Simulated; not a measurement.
# NiO, 4 atoms: a single-point run on CPU cores

Aim: a converged self-consistent solution for NiO in a cell of 4 atoms, and what it costs in time.

Computed with an electronic-structure code early development (run time, single point, PBE+U, NC, unless a step's input says otherwise).

**1. The system as given**

It takes space group Fm-3m (No. 225, cubic). Conventional cell: a = 4.170 Å, b = 4.170 Å, c = 4.170 Å, α = 90.00°, β = 90.00°, γ = 90.00°. Ni (site symmetry m-3m) is surrounded by 6 O at 2.08 Å. Around O (site symmetry m-3m) lie 6 Ni at 2.08 Å.

Coordinates:

```cif
data_structure
_symmetry_space_group_name_H-M 'P 1'
_symmetry_Int_Tables_number 1
_cell_length_a 5.1072
_cell_length_b 5.1072
_cell_length_c 5.1072
_cell_angle_alpha 33.557
_cell_angle_beta 33.557
_cell_angle_gamma 33.557
_cell_volume 36.26
loop_
_atom_site_label
_atom_site_type_symbol
_atom_site_fract_x
_atom_site_fract_y
_atom_site_fract_z
_atom_site_occupancy
Ni1 Ni 0.00000 0.00000 0.00000 1
Ni2 Ni 0.50000 0.50000 0.50000 1
O1 O 0.25000 0.25000 0.25000 1
O2 O 0.75000 0.75000 0.75000 1
```

**2. The calculation**

input.yaml

```yaml
crystal:
  lattice:
    - [4.17, 2.085, 2.085]
    - [2.085, 4.17, 2.085]
    - [2.085, 2.085, 4.17]
  atoms:
    - { symbol: Ni, position: [0, 0, 0] }
    - { symbol: Ni, position: [0.5, 0.5, 0.5] }
    - { symbol: O, position: [0.25, 0.25, 0.25] }
    - { symbol: O, position: [0.75, 0.75, 0.75] }
kpoints:
  mp_grid: { grid: [3, 3, 3], shift: [0, 0, 0] }
hamiltonian:
  xc: pbe
  pseudopotentials: { kind: nc }
  hubbard: [{ species: Ni, l: d, shell: 3, u_eff: 6.0 }]
scf:
  occupations: { method: fermi_dirac }
  convergence: { dm_fallback: { after: 8, dr2: "1.0e-12 eV" } }
magnetization:
  spin_polarized: true
```

Started as:

```bash
dft run input --backend cpu --max-ram 8GiB --threads 2 --events-out ev
```

Output is read from the event file ev (JSON lines; wall_s counts from the launch). This is an excerpt: events on set-up of hardware, phases and memory, routine notices, empty fields, the tables of k points, levels and occupations and some bookkeeping fields are left out, and numbers are rounded. The stream was stored slimmed: long arrays are kept only as their count, sum of squares and largest size, and of events that repeat many times not all were kept.

ev:

```text
{"event":"step_started","wall_s":0.325,"data":{"kind":"scf"}}
{"event":"scf_started","wall_s":0.377,"data":{"index":0,"role":"production"}}
{"event":"scf_iter","wall_s":0.602,"data":{"iter":1,"output_side_evaluated":false,"harris_foulkes_ev":-10202.343329,"e_count_term_ev":0.0,"delta":0.250418,"dr2_ev":71.794872,"dr2_mag_ev":0.0,"dr2_mag_gated":true,"dr2_onsite_ev":1.807716,"dr2_onsite_gated":true,"dr2_pauli_tau_gated":false,"ethr_ev":0.1,"mixer_reset":false,"mag_mub":0.0,"minority_exchange_residual_ev":0.0,"beta_mag":0.3,"m_abs_mub":0.0}}
{"event":"scf_iter","wall_s":0.851,"data":{"iter":2,"output_side_evaluated":false,"harris_foulkes_ev":-10191.265866,"e_count_term_ev":0.0,"abs_delta_harris_foulkes_plus_count_term_ev":11.077463,"delta":0.07316,"dr2_ev":1.873887,"dr2_mag_ev":0.0,"dr2_mag_gated":true,"dr2_onsite_ev":0.900532,"dr2_onsite_gated":true,"dr2_pauli_tau_gated":false,"band_drift_ev":4.867761,"ethr_ev":0.003848,"mixer_reset":false,"mag_mub":0.0,"minority_exchange_residual_ev":0.0,"beta_mag":0.319206,"m_abs_mub":0.0}}
{"event":"scf_iter","wall_s":0.985,"data":{"iter":3,"output_side_evaluated":false,"harris_foulkes_ev":-10191.506862,"e_count_term_ev":0.0,"abs_delta_harris_foulkes_plus_count_term_ev":0.240997,"delta":0.05686,"dr2_ev":0.530182,"dr2_mag_ev":0.0,"dr2_mag_gated":true,"dr2_onsite_ev":0.577156,"dr2_onsite_gated":true,"dr2_pauli_tau_gated":false,"band_drift_ev":0.845679,"ethr_ev":0.003848,"mixer_reset":false,"mag_mub":0.0,"minority_exchange_residual_ev":0.0,"beta_mag":0.659603,"m_abs_mub":0.0,"period2_ratio":1.206061}}
{"event":"scf_iter","wall_s":1.117,"data":{"iter":4,"output_side_evaluated":false,"harris_foulkes_ev":-10191.981457,"e_count_term_ev":0.0,"abs_delta_harris_foulkes_plus_count_term_ev":0.474595,"delta":0.01546,"dr2_ev":0.08904,"dr2_mag_ev":0.0,"dr2_mag_gated":true,"dr2_onsite_ev":0.02559,"dr2_onsite_gated":true,"dr2_pauli_tau_gated":false,"band_drift_ev":0.568416,"ethr_ev":0.001105,"mixer_reset":false,"mag_mub":0.0,"minority_exchange_residual_ev":0.0,"beta_mag":0.639265,"m_abs_mub":0.0,"period2_ratio":1.297357}}
{"event":"scf_iter","wall_s":1.266,"data":{"iter":5,"output_side_evaluated":false,"harris_foulkes_ev":-10191.989406,"e_count_term_ev":0.0,"abs_delta_harris_foulkes_plus_count_term_ev":0.007949,"delta":0.003117,"dr2_ev":0.003859,"dr2_mag_ev":0.0,"dr2_mag_gated":true,"dr2_onsite_ev":6.359e-05,"dr2_onsite_gated":true,"dr2_pauli_tau_gated":false,"band_drift_ev":0.226024,"ethr_ev":0.0001855,"mixer_reset":false,"mag_mub":0.0,"minority_exchange_residual_ev":0.0,"beta_mag":0.632645,"m_abs_mub":0.0,"period2_ratio":1.528942}}
{"event":"scf_iter","wall_s":1.416,"data":{"iter":6,"output_side_evaluated":false,"harris_foulkes_ev":-10191.988564,"e_count_term_ev":0.0,"abs_delta_harris_foulkes_plus_count_term_ev":0.0008427,"delta":0.0009597,"dr2_ev":0.0003695,"dr2_mag_ev":0.0,"dr2_mag_gated":true,"dr2_onsite_ev":1.099e-05,"dr2_onsite_gated":true,"dr2_pauli_tau_gated":false,"band_drift_ev":0.04319,"ethr_ev":8.04e-06,"mixer_reset":false,"mag_mub":0.0,"minority_exchange_residual_ev":0.0,"beta_mag":0.71039,"m_abs_mub":0.0,"period2_ratio":0.979768}}
{"event":"scf_iter","wall_s":1.550,"data":{"iter":7,"output_side_evaluated":false,"harris_foulkes_ev":-10191.988518,"e_count_term_ev":0.0,"abs_delta_harris_foulkes_plus_count_term_ev":4.564e-05,"delta":0.000232,"dr2_ev":3.435e-05,"dr2_mag_ev":0.0,"dr2_mag_gated":true,"dr2_onsite_ev":8.31e-07,"dr2_onsite_gated":true,"dr2_pauli_tau_gated":false,"band_drift_ev":0.00958,"ethr_ev":7.697e-07,"mixer_reset":false,"mag_mub":0.0,"minority_exchange_residual_ev":0.0,"beta_mag":0.756643,"m_abs_mub":0.0,"period2_ratio":1.2412}}
{"event":"scf_iter","wall_s":1.699,"data":{"iter":8,"output_side_evaluated":false,"harris_foulkes_ev":-10191.988514,"e_count_term_ev":0.0,"abs_delta_harris_foulkes_plus_count_term_ev":3.607e-06,"delta":4.395e-05,"dr2_ev":1.239e-06,"dr2_mag_ev":0.0,"dr2_mag_gated":true,"dr2_onsite_ev":4.25e-08,"dr2_onsite_gated":true,"dr2_pauli_tau_gated":false,"band_drift_ev":0.004193,"ethr_ev":7.156e-08,"mixer_reset":false,"mag_mub":0.0,"minority_exchange_residual_ev":0.0,"beta_mag":0.878321,"m_abs_mub":0.0,"period2_ratio":1.424987}}
{"event":"scf_iter","wall_s":2.293,"data":{"iter":9,"output_side_evaluated":false,"harris_foulkes_ev":-10191.988514,"e_count_term_ev":0.0,"abs_delta_harris_foulkes_plus_count_term_ev":7.083e-08,"delta":1.475e-05,"dr2_ev":1.127e-07,"dr2_mag_ev":0.0,"dr2_mag_gated":true,"dr2_onsite_ev":9.727e-09,"dr2_onsite_gated":true,"dr2_pauli_tau_gated":false,"band_drift_ev":0.0007869,"ethr_ev":2.581e-09,"mixer_reset":true,"mag_mub":0.0,"minority_exchange_residual_ev":0.0,"m_abs_mub":0.0}}
{"event":"scf_iter","wall_s":3.168,"data":{"iter":10,"output_side_evaluated":false,"harris_foulkes_ev":-10191.988514,"e_count_term_ev":0.0,"abs_delta_harris_foulkes_plus_count_term_ev":1.237e-10,"delta":7.643e-06,"dr2_ev":3.49e-08,"dr2_mag_ev":0.0,"dr2_mag_gated":true,"dr2_onsite_ev":4.475e-11,"dr2_onsite_gated":true,"dr2_pauli_tau_gated":false,"band_drift_ev":0.0004791,"ethr_ev":2.348e-10,"mixer_reset":false,"mag_mub":0.0,"minority_exchange_residual_ev":0.0,"m_abs_mub":0.0}}
{"event":"scf_iter","wall_s":11.504,"data":{"iter":11,"free_energy_ev":-10191.988514,"output_side_evaluated":true,"harris_foulkes_ev":-10191.988514,"e_count_term_ev":0.0,"abs_delta_harris_foulkes_plus_count_term_ev":9.102e-09,"delta":1.8e-06,"dr2_ev":2.89e-09,"dr2_mag_ev":0.0,"dr2_mag_gated":true,"dr2_onsite_ev":1.258e-11,"dr2_onsite_gated":true,"dr2_pauli_tau_gated":false,"band_drift_ev":0.0002246,"ethr_ev":7.271e-11,"mixer_reset":false,"mag_mub":0.0,"minority_exchange_residual_ev":0.0,"m_abs_mub":0.0}}
{"event":"scf_iter","wall_s":13.466,"data":{"iter":12,"output_side_evaluated":false,"harris_foulkes_ev":-10195.914919,"e_count_term_ev":0.0,"abs_delta_harris_foulkes_plus_count_term_ev":3.926405,"delta":0.00752,"dr2_ev":0.00199,"dr2_mag_ev":0.01354,"dr2_mag_gated":true,"dr2_onsite_ev":1.09e-06,"dr2_onsite_gated":true,"dr2_pauli_tau_gated":false,"band_drift_ev":2.916943,"ethr_ev":6.021e-12,"mixer_reset":false,"mag_mub":3.999994,"minority_exchange_residual_ev":0.0,"m_abs_mub":4.024496}}
{"event":"scf_iter","wall_s":15.859,"data":{"iter":13,"output_side_evaluated":false,"harris_foulkes_ev":-10195.918857,"e_count_term_ev":0.0,"abs_delta_harris_foulkes_plus_count_term_ev":0.003938,"delta":0.0002148,"dr2_ev":1.13e-05,"dr2_mag_ev":5.573e-06,"dr2_mag_gated":true,"dr2_onsite_ev":8.571e-07,"dr2_onsite_gated":true,"dr2_pauli_tau_gated":false,"band_drift_ev":0.0359,"ethr_ev":6.021e-12,"mixer_reset":false,"mag_mub":3.999997,"minority_exchange_residual_ev":0.0,"m_abs_mub":4.026007}}
{"event":"scf_iter","wall_s":17.156,"data":{"iter":14,"output_side_evaluated":false,"harris_foulkes_ev":-10195.918858,"e_count_term_ev":0.0,"abs_delta_harris_foulkes_plus_count_term_ev":1.912e-07,"delta":4.354e-05,"dr2_ev":7.447e-07,"dr2_mag_ev":6.535e-08,"dr2_mag_gated":true,"dr2_onsite_ev":2.38e-10,"dr2_onsite_gated":true,"dr2_pauli_tau_gated":false,"band_drift_ev":0.003202,"ethr_ev":6.021e-12,"mixer_reset":false,"mag_mub":3.999997,"minority_exchange_residual_ev":0.0,"m_abs_mub":4.025901}}
{"event":"scf_iter","wall_s":18.633,"data":{"iter":15,"output_side_evaluated":false,"harris_foulkes_ev":-10195.918857,"e_count_term_ev":0.0,"abs_delta_harris_foulkes_plus_count_term_ev":1.442e-07,"delta":1.176e-05,"dr2_ev":4.848e-08,"dr2_mag_ev":7.557e-09,"dr2_mag_gated":true,"dr2_onsite_ev":2.062e-09,"dr2_onsite_gated":true,"dr2_pauli_tau_gated":false,"band_drift_ev":0.0007151,"ethr_ev":6.021e-12,"mixer_reset":false,"mag_mub":3.999997,"minority_exchange_residual_ev":0.0,"m_abs_mub":4.025884}}
{"event":"scf_iter","wall_s":20.991,"data":{"iter":16,"free_energy_ev":-10195.918857,"output_side_evaluated":true,"harris_foulkes_ev":-10195.918857,"e_count_term_ev":0.0,"abs_delta_harris_foulkes_plus_count_term_ev":8.389e-09,"delta":1.733e-06,"dr2_ev":3.155e-10,"dr2_mag_ev":3.665e-10,"dr2_mag_gated":true,"dr2_onsite_ev":2.477e-10,"dr2_onsite_gated":true,"dr2_pauli_tau_gated":false,"band_drift_ev":0.0002949,"ethr_ev":6.021e-12,"mixer_reset":false,"mag_mub":3.999997,"minority_exchange_residual_ev":0.0,"m_abs_mub":4.025874}}
{"event":"scf_iter","wall_s":21.657,"data":{"iter":17,"free_energy_ev":-10195.918857,"output_side_evaluated":true,"harris_foulkes_ev":-10195.918857,"e_count_term_ev":0.0,"abs_delta_harris_foulkes_plus_count_term_ev":0.0,"delta":1.735e-06,"dr2_ev":3.168e-10,"dr2_mag_ev":3.67e-10,"dr2_mag_gated":true,"dr2_onsite_ev":2.477e-10,"dr2_onsite_gated":true,"dr2_pauli_tau_gated":false,"band_drift_ev":4.45e-13,"ethr_ev":1e-12,"mixer_reset":false,"mag_mub":3.999997,"minority_exchange_residual_ev":0.0,"m_abs_mub":4.025874}}
{"event":"scf_done","wall_s":21.657,"data":{"n_iterations":17,"n_hpsi":44830,"n_hpsi_bands":1472,"free_energy_ev":-10195.918857,"lagrangian_ev":-10195.918857,"components":{"e_band":-707.776218,"e_kinetic":5225.446762,"e_local":-8358.622432,"e_nonlocal":-2179.588128,"e_hartree":3074.224879,"e_xc":-1446.485137,"e_vxc":-1496.965399,"e_exx":0.0,"e_hubbard":1.518047,"e_vhub":-46.497499,"e_paw":0.0,"e_vpaw":0.0,"e_vtau":0.0,"e_constraint_dc":0.0,"e_ewald":-6512.412843,"e_disp":0.0,"e_smearing":-4.631e-06,"e_veff_alias":-5.457e-12,"e_penalty":0.0},"n_electrons":48.0,"spin_occupation_sums":[25.999998,22.000002],"spin_contamination":0.00362,"fermi_energy_ev":14.965256,"magnetization_mub":3.999997,"absolute_magnetization_mub":4.025874,"site_moments_mub":[1.718333,1.718333,0.221371,0.221371],"missing_band_search":"by_band_table","post_processed":false,"stopped_at_budget":false,"ns_held":false,"mixing_algorithm":"MSR1","hubbard":{"n_bare":[[4.852495,4.852495],[4.852495,4.852495]]},"dielectric_reading":{"verdict":"not_negative","lowest":0.333128,"residual":9.03e-05}}}
{"event":"finished","wall_s":21.663,"data":{"n_iterations":17,"converged":true,"free_energy_ev":-10195.918857,"memory":{"peak_rss_gib":0.632507}}}
{"event":"step_finished","wall_s":21.673,"data":{"kind":"scf"}}
```

It took 22 s on 2 threads of Arm Neoverse V2 (Grace), shared host; peak memory 0.9 GiB. 

**3. Read from the stream**

Residual in the first SCF:

(pass, log10 dr2): (1, 1.9), (2, 0.3), (3, -0.3), (5, -2.4), (6, -3.4), (7, -4.5), (8, -5.9), (10, -7.5), (11, -8.5), (12, -2.7), (13, -4.9), (15, -7.3), (16, -9.5), (17, -9.5)

The clock, by part of the run:

| stage | seconds | share (%) |
| --- | --- | --- |
| start-up | 0.38 | 2 |
| first SCF | 21 | 98 |
| all after it | 0.016 | 0 |

**4. What came out**

```
                        quantity                                                     value
  time per pass of the first SCF                                                     1.3 s
                     free energy                       -10195.9189 eV (-2548.9797 eV/atom)
            electrons solved for                                                        48
               SCF passes in all                                                        17
total and absolute magnetisation                                             4.00, 4.03 μB
                    site moments                                      Ni +1.72, O +0.22 μB
                       wall time  22 s (2 threads of Arm Neoverse V2 (Grace), shared host)
```

Of the time up to the last event, 98 % went to the first SCF. The state found has moments that add up almost wholly. Another start could end lower. With sampling this coarse (it equals a supercell 8 Å thick at its thinnest) the numbers aren't converged for the crystal.
